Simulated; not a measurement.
This script for a ladder of methods at one geometry of CH₇BFNSi, SMILES C[SiH](F)BN with the program through its Python package holds a mistake.

`methods_ch7bfnsi.py`:
```python
"""CH7BFNSi at several levels of theory."""

from pathlib import Path
import warnings

import dft as az
from ase import Atoms
import numpy as np

params = {
    "basis": "cc-pVDZ",
}

warnings.simplefilter("ignore", az.DeckWarning)

atoms = Atoms(["C", "Si", "F", "B", "N", "H", "H", "H", "H", "H", "H", "H"], positions=[
    (-1.2946, 0.632, 1.2962),
    (0.2015, 0.8852, 0.2625),
    (1.5231, 0.8242, 1.2569),
    (0.3819, -0.5208, -1.0576),
    (1.4908, -1.4953, -1.0662),
    (-1.4025, 1.5056, 2.0357),
    (-2.2051, 0.7231, 0.6261),
    (-1.2762, -0.2871, 1.7947),
    (0.1703, 2.2055, -0.3793),
    (-0.5509, -0.6524, -1.8307),
    (1.9203, -1.4313, -1.9723),
    (1.1182, -2.4439, -0.932),
])
system = az.Crystal.molecule_from_ase(atoms)

setup = (
    system.calculation()
    .basis(gaussian=params["basis"])
    .hubbard("C", "p", u_eff=4.0)
)

print("functional    E (Ha)        dipole (D)   HOMO (eV)  LUMO (eV)")
for name in ["pbe", "b3lyp", "cam_b3lyp", "hse06", "lc_wpbe"]:
    rep = setup.functional(name).forces().orbitals().run(runs_dir="runs").report
    lines = Path(rep["orbitals_path"]).read_text().splitlines()
    field_of = lambda key: [line.split("=")[1].strip() for line in lines if line.startswith(key)]
    orbitals = [(27.211386 * float(e), s, float(n)) for e, s, n in zip(field_of("Ene="), field_of("Spin="), field_of("Occup="))]
    homo = max(e for e, _, n in orbitals if n > 0.5)
    lumo = min(e for e, _, n in orbitals if n < 0.5)
    dipole = 4.803205 * np.linalg.norm(rep["charge_distribution"]["dipole_moment_e_ang"])
    print(f"{name:10s} {rep['free_energy_ev'] / 27.211386246:14.6f} {dipole:9.3f} {homo:11.3f} {lumo:10.3f}")
```

Output of `python methods_ch7bfnsi.py`:
```text
functional    E (Ha)        dipole (D)   HOMO (eV)  LUMO (eV)
Traceback (most recent call last):
  File "methods_ch7bfnsi.py", line 40, in <module>
    rep = setup.functional(name).forces().orbitals().run(runs_dir="runs").report
          ~~~~~~~~~~~~~~~~~~~~~~~~~~~~~~~~~~~~~~~~~~~~~~^^^^^^^^^^^^^^^^^
  ...
dft.RefusalError: invalid value for `basis.gaussian`: such a run doesn't read hamiltonian.hubbard; remove what it names
```
(Library frames cut from the traceback.)

Find the fault and give the corrected script.

The fault: a Hubbard U isn't read in a Gaussian basis. The correction:

```diff
--- before
+++ after
@@ -31,7 +31,3 @@
 
-setup = (
-    system.calculation()
-    .basis(gaussian=params["basis"])
-    .hubbard("C", "p", u_eff=4.0)
-)
+setup = system.calculation().basis(gaussian=params["basis"])
```

With that change:

```console
$ python methods_ch7bfnsi.py
functional    E (Ha)        dipole (D)   HOMO (eV)  LUMO (eV)
pbe           -510.866969     2.468      -4.950     -2.901
b3lyp         -511.317174     2.628      -6.164     -2.120
cam_b3lyp     -511.201134     2.713      -7.787     -0.762
hse06         -510.906619     2.691      -5.998     -2.329
lc_wpbe       -511.066989     2.766      -9.150      0.427
```

Caveats:
- Total energies depend on the basis set; only differences at equal settings carry meaning.
- The geometry is a force-field or estimated start, not a minimum of this method, and the basis set is short of its limit. A lower total doesn't mark the better method: functionals have no common bound, and MP2 and coupled cluster aren't variational.
- b3lyp holds the VWN-RPA fit, as in Gaussian; the form of ORCA and Turbomole is b3lyp5.
- Levels such as HOMO and LUMO are orbital energies: with these approximate functionals they aren't the ionisation energy and electron affinity, and their gap isn't the fundamental gap.
- For Al to Cl the sets with a tight d function, cc-pV(X+d)Z, are usual.
- hse06 follows the composition of plane-wave codes, whose totals differ by tens of mHa, up to about 0.1 Ha, from the form usual in Gaussian-basis programs (wpbeh).
- The whole script took 23 s on 1 thread of Arm Neoverse V2 (shared host), peak memory 0.32 GiB.
